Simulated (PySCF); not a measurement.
# C2H3BO2: NMR shifts at several levels of theory

How much do the NMR shifts of C2H3BO2 (`C#CB(O)O`) depend on the level of theory, and what does each level cost?

Computed with PySCF 2.14.0, with density-fitted response routines of our own, on a single molecule in the gas phase. Atoms count from 0, in the outputs and in this text.

## 1. The molecule as given

8 atoms, charge 0, multiplicity 1; geometry from: GFN2-xTB. The atoms were then displaced at random by about 0.01 Å, so the start is not that level's minimum.

Bonds of the start (Å): C0–C1 1.23, C1–B2 1.55, B2–O3 1.34, B2–O4 1.35, C0–H5 1.03, O3–H6 0.98, O4–H7 0.94.

## 2. Optimising the geometry at PBE0-D3(BJ)/def2-SVP

The job: settings as JSON, then the geometry in Å.

```
{"job": {"xc": "PBE0", "basis": "def2-SVP", "d3": "d3bj", "grid": 1, "shake": 0.01, "kind": "geom"}, "charge": 0, "multiplicity": 1}
C      2.295160     0.171720    -0.034910
C      1.072500     0.089360    -0.021810
B     -0.467680    -0.039600    -0.004750
O     -0.971670    -0.753990     1.005920
O     -1.153510     0.565880    -0.992790
H      3.318320     0.291430    -0.057940
H     -1.950020    -0.829930     1.018590
H     -2.087970     0.485990    -0.964770
```

The run is started by

```bash
> OMP_NUM_THREADS=1 python probes_run.py task.json out
```

One launch serves the whole session: the jobs run in the order shown.

Standard output:

```text
step   0  E = -252.88017031  max force = 0.060768
step   1  E = -252.88248477  max force = 0.020777
step   2  E = -252.88316855  max force = 0.008254
step   3  E = -252.88358074  max force = 0.010989
step   4  E = -252.88382253  max force = 0.002625
step   5  E = -252.88388936  max force = 0.001190
step   6  E = -252.88389925  max force = 0.000603
step   7  E = -252.88390253  max force = 0.000339
optimisation converged
```

Run time: 15 s. Hardware: 1 thread of Arm Neoverse V1, shared host; peak memory 0.35 GiB.

The steps of the relaxation:

```csv
step,energy from step 0 (eV),largest force component (eV/Å)
0,0.0000,3.1248
1,-0.0630,1.0684
2,-0.0816,0.4244
3,-0.0928,0.5651
4,-0.0994,0.1350
5,-0.1012,0.0612
6,-0.1015,0.0310
7,-0.1016,0.0174
```

Distances of close pairs at the start and the end, largest changes first:

```csv
bond,before (Å),after (Å),change (Å)
C0–H5,1.030,1.075,+0.045
B2–O3,1.336,1.362,+0.025
O4–H7,0.938,0.962,+0.023
O3–H6,0.981,0.962,-0.020
B2–O4,1.347,1.361,+0.015
C0–C1,1.226,1.215,-0.010
C1–B2,1.546,1.541,-0.004
```

The final coordinates are the input of the step that follows.

```csv
at the end point,value
point group (found at 0.08 Å tolerance),C2v
"rotational constants (GHz, main isotopes)","10.240, 3.674, 2.704"
dipole moment (D),2.65
```

## 3. Nuclear shieldings: PBE0/pcSseg-2

The job: settings as JSON, then the geometry in Å.

```
{"job": {"kind": "nmr", "xc": "PBE0", "basis": "pcSseg-2", "pop": false}, "charge": 0, "multiplicity": 1}
C      2.284093     0.281482    -0.043173
C      1.078243     0.132581    -0.021032
B     -0.451040    -0.058859     0.004148
O     -0.980667    -0.782972     1.028277
O     -1.170719     0.507884    -1.002927
H      3.350814     0.415425    -0.064897
H     -1.936324    -0.886454     1.002978
H     -2.121391     0.371369    -0.954027
```

Method: GIAO PBE0/pcSseg-2 NMR shielding, non-relativistic, gas phase.

Standard output:

```text
coarse grid: 7296 points
cycle   1  E = -253.0269587903  dE =  6.838e-01  |g| = 9.056e-01  |ddm| = 2.115e+00
cycle   2  E = -252.8807999559  dE =  1.462e-01  |g| = 1.273e+00  |ddm| = 1.252e+00
cycle   3  E = -253.1720586885  dE = -2.913e-01  |g| = 1.526e-01  |ddm| = 7.279e-01
cycle   4  E = -253.1762140813  dE = -4.155e-03  |g| = 8.612e-02  |ddm| = 1.782e-01
cycle   5  E = -253.1779414248  dE = -1.727e-03  |g| = 2.136e-02  |ddm| = 6.422e-02
cycle   6  E = -253.1780517857  dE = -1.104e-04  |g| = 2.474e-03  |ddm| = 2.133e-02
cycle   7  E = -253.1780531388  dE = -1.353e-06  |g| = 5.346e-04  |ddm| = 3.429e-03
final grid: 72160 points
cycle   8  E = -253.1745783426  dE = -7.303e-05  |g| = 4.898e-03  |ddm| = 3.832e-02
cycle   9  E = -253.1745762001  dE =  2.143e-06  |g| = 6.043e-03  |ddm| = 8.752e-03
cycle  10  E = -253.1745833638  dE = -7.164e-06  |g| = 7.001e-04  |ddm| = 4.088e-03
cycle  11  E = -253.1745834389  dE = -7.513e-08  |g| = 2.624e-04  |ddm| = 8.950e-04
cycle  12  E = -253.1745834523  dE = -1.342e-08  |g| = 1.061e-04  |ddm| = 2.514e-04
cycle  13  E = -253.1745834547  dE = -2.395e-09  |g| = 3.958e-05  |ddm| = 1.011e-04
cycle  14  E = -253.1745834551  dE = -3.891e-10  |g| = 5.176e-06  |ddm| = 2.772e-05
converged SCF energy = -253.1745834551

GIAO shielding tensors (ppm)
atom      isotropic    diamagn.    paramagn.     s11        s22        s33       span
  0 C       88.523     263.779    -175.256      2.447     15.157    247.965    245.518
  1 C       95.165     264.988    -169.823     -6.838      2.634    289.699    296.537
  2 B       80.091     194.217    -114.127     65.838     81.570     92.864     27.027
  3 O      205.316     383.061    -177.745    105.242    253.926    256.780    151.538
  4 O      205.107     383.072    -177.965    105.043    253.790    256.487    151.444
  5 H       29.280      32.171      -2.892     24.507     24.717     38.615     14.108
  6 H       28.362      31.022      -2.660     22.920     24.360     37.806     14.886
  7 H       28.357      31.019      -2.662     22.918     24.339     37.812     14.894
```

Run time: 14 s. Hardware: 1 thread of Arm Neoverse V1, shared host; peak memory 0.94 GiB.

The references, computed at this level on geometries of the same kind, shield at (ppm): ¹H TMS 31.25, ¹³C TMS 184.1, ¹⁷O H2O 328.2, ¹¹B BF3·OEt2 99.1. Their shielding less the atom's gives the shift. The references are single molecules in the gas phase, so shifts against H2O, NH3, PH3, H3PO4 or CFCl3 are not on the usual liquid scales and can be off by tens of ppm. Atoms listed in one row are averaged.

```csv
atoms,environment,σ (ppm),δ (ppm)
C0,terminal alkyne carbon,88.5,95.6
C1,alkyne carbon,95.2,89.0
"H6, H7",hydrogen on an oxygen bonded to B,28.36,2.89
H5,hydrogen on a terminal alkyne carbon,29.28,1.97
B2,"boron bonded to C, 2 O",80.1,19.0
"O3, O4","oxygen bonded to B, H",205.2,122.9
```

## 4. NMR shieldings: mPW1PW91/pcSseg-2

Same as in step 3 but for these lines:

```diff
@@ -1,2 +1,2 @@
-{"job": {"kind": "nmr", "xc": "PBE0", "basis": "pcSseg-2", "pop": false}, "charge": 0, "multiplicity": 1}
+{"job": {"kind": "nmr", "xc": "mPW1PW91", "basis": "pcSseg-2", "pop": false}, "charge": 0, "multiplicity": 1}
 C      2.284093     0.281482    -0.043173
```

Method: GIAO mPW1PW91/pcSseg-2 NMR shielding, non-relativistic, gas phase.

Standard output:

```text
coarse grid: 7296 points
cycle   1  E = -253.2422647752  dE =  6.882e-01  |g| = 9.287e-01  |ddm| = 2.100e+00
cycle   2  E = -253.0903506974  dE =  1.519e-01  |g| = 1.302e+00  |ddm| = 1.263e+00
cycle   3  E = -253.3938381789  dE = -3.035e-01  |g| = 1.527e-01  |ddm| = 7.394e-01
cycle   4  E = -253.3979562480  dE = -4.118e-03  |g| = 8.740e-02  |ddm| = 1.753e-01
cycle   5  E = -253.3997376344  dE = -1.781e-03  |g| = 2.187e-02  |ddm| = 6.630e-02
cycle   6  E = -253.3998534783  dE = -1.158e-04  |g| = 2.470e-03  |ddm| = 2.192e-02
cycle   7  E = -253.3998548130  dE = -1.335e-06  |g| = 5.658e-04  |ddm| = 3.215e-03
final grid: 72160 points
cycle   8  E = -253.3968629236  dE = -6.945e-05  |g| = 2.871e-03  |ddm| = 4.856e-02
cycle   9  E = -253.3968631732  dE = -2.497e-07  |g| = 2.564e-03  |ddm| = 6.192e-03
cycle  10  E = -253.3968647352  dE = -1.562e-06  |g| = 5.887e-04  |ddm| = 2.800e-03
cycle  11  E = -253.3968647810  dE = -4.577e-08  |g| = 2.484e-04  |ddm| = 3.831e-04
cycle  12  E = -253.3968647921  dE = -1.113e-08  |g| = 5.418e-05  |ddm| = 2.040e-04
cycle  13  E = -253.3968647924  dE = -3.275e-10  |g| = 4.052e-05  |ddm| = 5.807e-05
cycle  14  E = -253.3968647928  dE = -4.047e-10  |g| = 4.616e-06  |ddm| = 2.882e-05
converged SCF energy = -253.3968647928

GIAO shielding tensors (ppm)
atom      isotropic    diamagn.    paramagn.     s11        s22        s33       span
  0 C       88.130     264.094    -175.964      1.827     14.683    247.878    246.051
  1 C       94.798     264.561    -169.762     -7.458      2.083    289.770    297.227
  2 B       80.075     194.363    -114.288     66.000     81.518     92.707     26.707
  3 O      205.407     383.025    -177.617    105.575    254.036    256.612    151.037
  4 O      205.198     383.037    -177.839    105.373    253.900    256.322    150.950
  5 H       29.326      32.133      -2.807     24.570     24.775     38.632     14.062
  6 H       28.418      31.033      -2.616     22.956     24.438     37.859     14.903
  7 H       28.413      31.030      -2.617     22.954     24.418     37.866     14.911
```

Run time: 14 s. Hardware: 1 thread of Arm Neoverse V1, shared host; peak memory 0.94 GiB.

This run: δ C0 95.4, C1 88.7, B2 19.0, O3 121.8, H6 2.88, H5 1.97 ppm (means over like atoms).

## 5. Shielding tensors: WP04/pcSseg-2

Same as in step 4 but for these lines:

```diff
@@ -1,2 +1,2 @@
-{"job": {"kind": "nmr", "xc": "mPW1PW91", "basis": "pcSseg-2", "pop": false}, "charge": 0, "multiplicity": 1}
+{"job": {"kind": "nmr", "xc": "WP04", "basis": "pcSseg-2", "pop": false}, "charge": 0, "multiplicity": 1}
 C      2.284093     0.281482    -0.043173
```

Level: GIAO WP04/pcSseg-2 NMR shielding, non-relativistic, gas phase.

Standard output:

```text
coarse grid: 7296 points
cycle   1  E = -258.6163985809  dE =  7.456e-01  |g| = 1.373e+00  |ddm| = 2.244e+00
cycle   2  E = -258.0861543069  dE =  5.302e-01  |g| = 2.125e+00  |ddm| = 1.860e+00
cycle   3  E = -258.9209709446  dE = -8.348e-01  |g| = 2.794e-01  |ddm| = 1.235e+00
cycle   4  E = -258.9295595563  dE = -8.589e-03  |g| = 2.175e-01  |ddm| = 3.273e-01
cycle   5  E = -258.9405679798  dE = -1.101e-02  |g| = 5.646e-02  |ddm| = 1.605e-01
cycle   6  E = -258.9413629796  dE = -7.950e-04  |g| = 5.360e-03  |ddm| = 5.270e-02
cycle   7  E = -258.9413692942  dE = -6.315e-06  |g| = 1.754e-03  |ddm| = 5.951e-03
final grid: 72160 points
cycle   8  E = -258.9410375040  dE = -1.294e-04  |g| = 4.972e-03  |ddm| = 4.512e-02
cycle   9  E = -258.9410359533  dE =  1.551e-06  |g| = 5.424e-03  |ddm| = 1.183e-02
cycle  10  E = -258.9410421926  dE = -6.239e-06  |g| = 1.772e-03  |ddm| = 5.909e-03
cycle  11  E = -258.9410426315  dE = -4.389e-07  |g| = 1.154e-03  |ddm| = 1.805e-03
cycle  12  E = -258.9410429569  dE = -3.255e-07  |g| = 2.210e-04  |ddm| = 8.237e-04
cycle  13  E = -258.9410429660  dE = -9.030e-09  |g| = 4.652e-05  |ddm| = 1.579e-04
cycle  14  E = -258.9410429664  dE = -4.023e-10  |g| = 9.141e-06  |ddm| = 2.318e-05
converged SCF energy = -258.9410429664

GIAO shielding tensors (ppm)
atom      isotropic    diamagn.    paramagn.     s11        s22        s33       span
  0 C       84.000     266.690    -182.690     -4.478      8.444    248.035    252.514
  1 C       90.803     265.310    -174.507    -12.287     -4.117    288.814    301.101
  2 B       74.896     192.020    -117.124     62.310     76.045     86.331     24.021
  3 O      205.082     384.943    -179.861    110.870    248.819    255.556    144.686
  4 O      204.869     384.967    -180.098    110.641    248.665    255.301    144.660
  5 H       29.750      31.465      -1.715     25.152     25.336     38.761     13.609
  6 H       28.676      31.242      -2.566     23.148     24.891     37.989     14.841
  7 H       28.671      31.239      -2.568     23.147     24.871     37.994     14.847
```

It took 13 s on 1 thread of Arm Neoverse V1, shared host; peak memory 0.94 GiB.

Key values: δ C0 88.1, C1 81.3, B2 19.3, O3 109.1, H6 2.94, H5 1.86 ppm (means over like atoms).

## 6. Nuclear shieldings: B97-2/pcSseg-2

Same as in step 5 but for these lines:

```diff
@@ -1,2 +1,2 @@
-{"job": {"kind": "nmr", "xc": "WP04", "basis": "pcSseg-2", "pop": false}, "charge": 0, "multiplicity": 1}
+{"job": {"kind": "nmr", "xc": "B97-2", "basis": "pcSseg-2", "pop": false}, "charge": 0, "multiplicity": 1}
 C      2.284093     0.281482    -0.043173
```

Level: GIAO B97-2/pcSseg-2 NMR shielding, non-relativistic, gas phase.

Standard output:

```text
coarse grid: 7296 points
cycle   1  E = -253.2080218443  dE =  6.816e-01  |g| = 9.508e-01  |ddm| = 2.121e+00
cycle   2  E = -253.0265675557  dE =  1.815e-01  |g| = 1.366e+00  |ddm| = 1.290e+00
cycle   3  E = -253.3668429288  dE = -3.403e-01  |g| = 1.680e-01  |ddm| = 7.796e-01
cycle   4  E = -253.3719684809  dE = -5.126e-03  |g| = 9.600e-02  |ddm| = 1.914e-01
cycle   5  E = -253.3741406015  dE = -2.172e-03  |g| = 2.376e-02  |ddm| = 7.040e-02
cycle   6  E = -253.3742789286  dE = -1.383e-04  |g| = 2.594e-03  |ddm| = 2.324e-02
cycle   7  E = -253.3742803884  dE = -1.460e-06  |g| = 6.836e-04  |ddm| = 3.436e-03
final grid: 72160 points
cycle   8  E = -253.3737960047  dE = -8.646e-05  |g| = 2.006e-03  |ddm| = 8.506e-02
cycle   9  E = -253.3737962627  dE = -2.580e-07  |g| = 1.301e-03  |ddm| = 2.628e-03
cycle  10  E = -253.3737964611  dE = -1.984e-07  |g| = 9.788e-04  |ddm| = 1.404e-03
cycle  11  E = -253.3737966454  dE = -1.843e-07  |g| = 3.920e-04  |ddm| = 8.264e-04
cycle  12  E = -253.3737966827  dE = -3.733e-08  |g| = 9.139e-05  |ddm| = 3.468e-04
cycle  13  E = -253.3737966844  dE = -1.725e-09  |g| = 1.861e-05  |ddm| = 5.436e-05
cycle  14  E = -253.3737966845  dE = -5.730e-11  |g| = 2.452e-06  |ddm| = 1.101e-05
converged SCF energy = -253.3737966845

GIAO shielding tensors (ppm)
atom      isotropic    diamagn.    paramagn.     s11        s22        s33       span
  0 C       91.266     264.198    -172.933      6.127     18.796    248.875    242.748
  1 C       97.608     264.646    -167.039     -2.846      6.650    289.018    291.864
  2 B       81.768     194.725    -112.957     68.495     83.781     93.028     24.532
  3 O      208.600     383.249    -174.649    112.593    254.042    259.165    146.573
  4 O      208.392     383.261    -174.869    112.388    253.901    258.886    146.498
  5 H       29.395      32.348      -2.953     24.615     24.812     38.756     14.141
  6 H       28.546      31.070      -2.524     23.078     24.552     38.008     14.930
  7 H       28.540      31.066      -2.526     23.076     24.531     38.014     14.938
```

It took 13 s on 1 thread of Arm Neoverse V1, shared host; peak memory 0.94 GiB.

This run: δ C0 92.2, C1 85.9, B2 18.4, O3 117.7, H6 2.82, H5 1.96 ppm (means over like atoms).

## 7. Shielding tensors: BHandHLYP/pcSseg-2

Same as in step 6 but for these lines:

```diff
@@ -1,2 +1,2 @@
-{"job": {"kind": "nmr", "xc": "B97-2", "basis": "pcSseg-2", "pop": false}, "charge": 0, "multiplicity": 1}
+{"job": {"kind": "nmr", "xc": "BHandHLYP", "basis": "pcSseg-2", "pop": false}, "charge": 0, "multiplicity": 1}
 C      2.284093     0.281482    -0.043173
```

With the program's defaults for keys left out, this is: GIAO BHandHLYP/pcSseg-2 NMR shielding, non-relativistic, gas phase.

Standard output:

```text
coarse grid: 7296 points
cycle   1  E = -253.2065948060  dE =  7.270e-01  |g| = 8.319e-01  |ddm| = 2.101e+00
cycle   2  E = -253.1991663427  dE =  7.428e-03  |g| = 8.919e-01  |ddm| = 1.048e+00
cycle   3  E = -253.3345461380  dE = -1.354e-01  |g| = 7.624e-02  |ddm| = 4.899e-01
cycle   4  E = -253.3352999061  dE = -7.538e-04  |g| = 5.179e-02  |ddm| = 1.053e-01
cycle   5  E = -253.3359232511  dE = -6.233e-04  |g| = 1.452e-02  |ddm| = 5.384e-02
cycle   6  E = -253.3359726605  dE = -4.941e-05  |g| = 2.153e-03  |ddm| = 1.356e-02
cycle   7  E = -253.3359739742  dE = -1.314e-06  |g| = 3.910e-04  |ddm| = 3.609e-03
final grid: 72160 points
cycle   8  E = -253.3363559323  dE = -3.169e-05  |g| = 2.704e-03  |ddm| = 2.237e-02
cycle   9  E = -253.3363562974  dE = -3.651e-07  |g| = 2.412e-03  |ddm| = 4.044e-03
cycle  10  E = -253.3363572614  dE = -9.640e-07  |g| = 2.915e-04  |ddm| = 1.732e-03
cycle  11  E = -253.3363572758  dE = -1.442e-08  |g| = 1.393e-04  |ddm| = 4.007e-04
cycle  12  E = -253.3363572807  dE = -4.879e-09  |g| = 1.572e-05  |ddm| = 1.650e-04
cycle  13  E = -253.3363572810  dE = -2.668e-10  |g| = 6.348e-06  |ddm| = 2.634e-05
converged SCF energy = -253.3363572810

GIAO shielding tensors (ppm)
atom      isotropic    diamagn.    paramagn.     s11        s22        s33       span
  0 C       88.126     262.041    -173.916      0.908     16.068    247.402    246.494
  1 C       96.648     263.996    -167.348     -7.881      4.941    292.884    300.765
  2 B       82.776     192.820    -110.044     70.211     83.210     94.907     24.696
  3 O      215.134     382.828    -167.694    120.178    258.175    267.048    146.869
  4 O      214.924     382.839    -167.915    119.959    258.019    266.796    146.837
  5 H       29.322      32.596      -3.275     24.553     24.743     38.668     14.115
  6 H       28.577      30.970      -2.393     22.635     24.463     38.632     15.997
  7 H       28.572      30.968      -2.396     22.633     24.444     38.639     16.005
```

It took 13 s on 1 thread of Arm Neoverse V1, shared host; peak memory 0.94 GiB.

This run: δ C0 96.1, C1 87.6, B2 20.8, O3 111.6, H6 2.87, H5 2.13 ppm (means over like atoms).

## 8. Nuclear shieldings: CAM-B3LYP/pcSseg-2

Same as in step 7 but for these lines:

```diff
@@ -1,2 +1,2 @@
-{"job": {"kind": "nmr", "xc": "BHandHLYP", "basis": "pcSseg-2", "pop": false}, "charge": 0, "multiplicity": 1}
+{"job": {"kind": "nmr", "xc": "CAM-B3LYP", "basis": "pcSseg-2", "pop": false}, "charge": 0, "multiplicity": 1}
 C      2.284093     0.281482    -0.043173
```

Level: GIAO CAM-B3LYP/pcSseg-2 NMR shielding, non-relativistic, gas phase.

Standard output:

```text
coarse grid: 7296 points
cycle   1  E = -253.2130181460  dE =  7.214e-01  |g| = 9.195e-01  |ddm| = 2.061e+00
cycle   2  E = -253.1628163977  dE =  5.020e-02  |g| = 1.105e+00  |ddm| = 1.133e+00
cycle   3  E = -253.3658062712  dE = -2.030e-01  |g| = 8.004e-02  |ddm| = 5.628e-01
cycle   4  E = -253.3668033783  dE = -9.971e-04  |g| = 4.609e-02  |ddm| = 1.110e-01
cycle   5  E = -253.3672469690  dE = -4.436e-04  |g| = 1.853e-02  |ddm| = 5.081e-02
cycle   6  E = -253.3673249615  dE = -7.799e-05  |g| = 2.657e-03  |ddm| = 1.648e-02
cycle   7  E = -253.3673268095  dE = -1.848e-06  |g| = 4.515e-04  |ddm| = 4.008e-03
final grid: 72160 points
cycle   8  E = -253.3675195034  dE = -5.659e-05  |g| = 3.813e-03  |ddm| = 2.623e-02
cycle   9  E = -253.3675194821  dE =  2.133e-08  |g| = 3.952e-03  |ddm| = 5.315e-03
cycle  10  E = -253.3675219477  dE = -2.466e-06  |g| = 4.133e-04  |ddm| = 2.284e-03
cycle  11  E = -253.3675219737  dE = -2.596e-08  |g| = 1.870e-04  |ddm| = 6.311e-04
cycle  12  E = -253.3675219819  dE = -8.195e-09  |g| = 2.956e-05  |ddm| = 2.242e-04
cycle  13  E = -253.3675219820  dE = -1.065e-10  |g| = 2.534e-05  |ddm| = 4.299e-05
converged SCF energy = -253.3675219820

GIAO shielding tensors (ppm)
atom      isotropic    diamagn.    paramagn.     s11        s22        s33       span
  0 C       86.169     262.315    -176.146     -1.784     12.168    248.122    249.907
  1 C       92.544     263.473    -170.928    -12.733     -1.210    291.576    304.309
  2 B       77.803     192.405    -114.602     63.331     78.346     91.730     28.399
  3 O      208.663     382.427    -173.764    111.301    253.589    261.098    149.797
  4 O      208.455     382.437    -173.983    111.099    253.440    260.825    149.726
  5 H       29.309      32.251      -2.942     24.557     24.755     38.615     14.059
  6 H       28.421      31.252      -2.831     22.935     24.362     37.967     15.031
  7 H       28.416      31.250      -2.834     22.934     24.342     37.973     15.040
```

Wall time 18 s (1 thread of Arm Neoverse V1, shared host); peak memory 0.99 GiB.

This run: δ C0 96.4, C1 90.0, B2 20.1, O3 121.2, H6 2.92, H5 2.03 ppm (means over like atoms).

## 9. Shielding tensors: wB97X-D/pcSseg-2

Same as in step 8 but for these lines:

```diff
@@ -1,2 +1,2 @@
-{"job": {"kind": "nmr", "xc": "CAM-B3LYP", "basis": "pcSseg-2", "pop": false}, "charge": 0, "multiplicity": 1}
+{"job": {"kind": "nmr", "xc": "wB97X-D", "basis": "pcSseg-2", "pop": false}, "charge": 0, "multiplicity": 1}
 C      2.284093     0.281482    -0.043173
```

With the program's defaults for keys left out, this is: GIAO wB97X-D/pcSseg-2 NMR shielding, non-relativistic, gas phase.

Standard output:

```text
coarse grid: 7296 points
cycle   1  E = -253.2358133911  dE =  7.279e-01  |g| = 9.078e-01  |ddm| = 2.106e+00
cycle   2  E = -253.2337524182  dE =  2.061e-03  |g| = 9.748e-01  |ddm| = 1.030e+00
cycle   3  E = -253.3866374792  dE = -1.529e-01  |g| = 6.506e-02  |ddm| = 4.755e-01
cycle   4  E = -253.3874069661  dE = -7.695e-04  |g| = 3.391e-02  |ddm| = 8.793e-02
cycle   5  E = -253.3876351440  dE = -2.282e-04  |g| = 1.691e-02  |ddm| = 4.723e-02
cycle   6  E = -253.3877019193  dE = -6.678e-05  |g| = 2.482e-03  |ddm| = 1.526e-02
cycle   7  E = -253.3877037566  dE = -1.837e-06  |g| = 4.799e-04  |ddm| = 3.757e-03
final grid: 72160 points
cycle   8  E = -253.3815172013  dE = -1.277e-04  |g| = 5.606e-03  |ddm| = 7.936e-02
cycle   9  E = -253.3815176545  dE = -4.532e-07  |g| = 5.223e-03  |ddm| = 6.447e-03
cycle  10  E = -253.3815218695  dE = -4.215e-06  |g| = 6.431e-04  |ddm| = 2.663e-03
cycle  11  E = -253.3815219292  dE = -5.971e-08  |g| = 3.291e-04  |ddm| = 9.837e-04
cycle  12  E = -253.3815219542  dE = -2.495e-08  |g| = 9.216e-05  |ddm| = 3.507e-04
cycle  13  E = -253.3815219564  dE = -2.204e-09  |g| = 2.274e-05  |ddm| = 9.897e-05
cycle  14  E = -253.3815219566  dE = -1.982e-10  |g| = 3.749e-06  |ddm| = 3.925e-05
converged SCF energy = -253.3815219566

GIAO shielding tensors (ppm)
atom      isotropic    diamagn.    paramagn.     s11        s22        s33       span
  0 C       87.853     262.940    -175.087      0.623     14.069    248.867    248.244
  1 C       95.064     263.722    -168.658     -8.665      2.685    291.174    299.839
  2 B       80.847     194.401    -113.555     66.668     82.628     93.243     26.575
  3 O      210.406     381.803    -171.396    114.094    256.439    260.687    146.593
  4 O      210.196     381.813    -171.616    113.881    256.291    260.418    146.538
  5 H       29.331      32.292      -2.961     24.548     24.735     38.710     14.162
  6 H       28.520      30.984      -2.464     22.945     24.478     38.136     15.191
  7 H       28.515      30.981      -2.466     22.944     24.458     38.143     15.199
```

Wall time 17 s (1 thread of Arm Neoverse V1, shared host); peak memory 0.97 GiB.

In short: δ C0 96.6, C1 89.4, B2 19.1, O3 116.5, H6 2.84, H5 2.03 ppm (means over like atoms).

(Continued in part 2 of 2.)
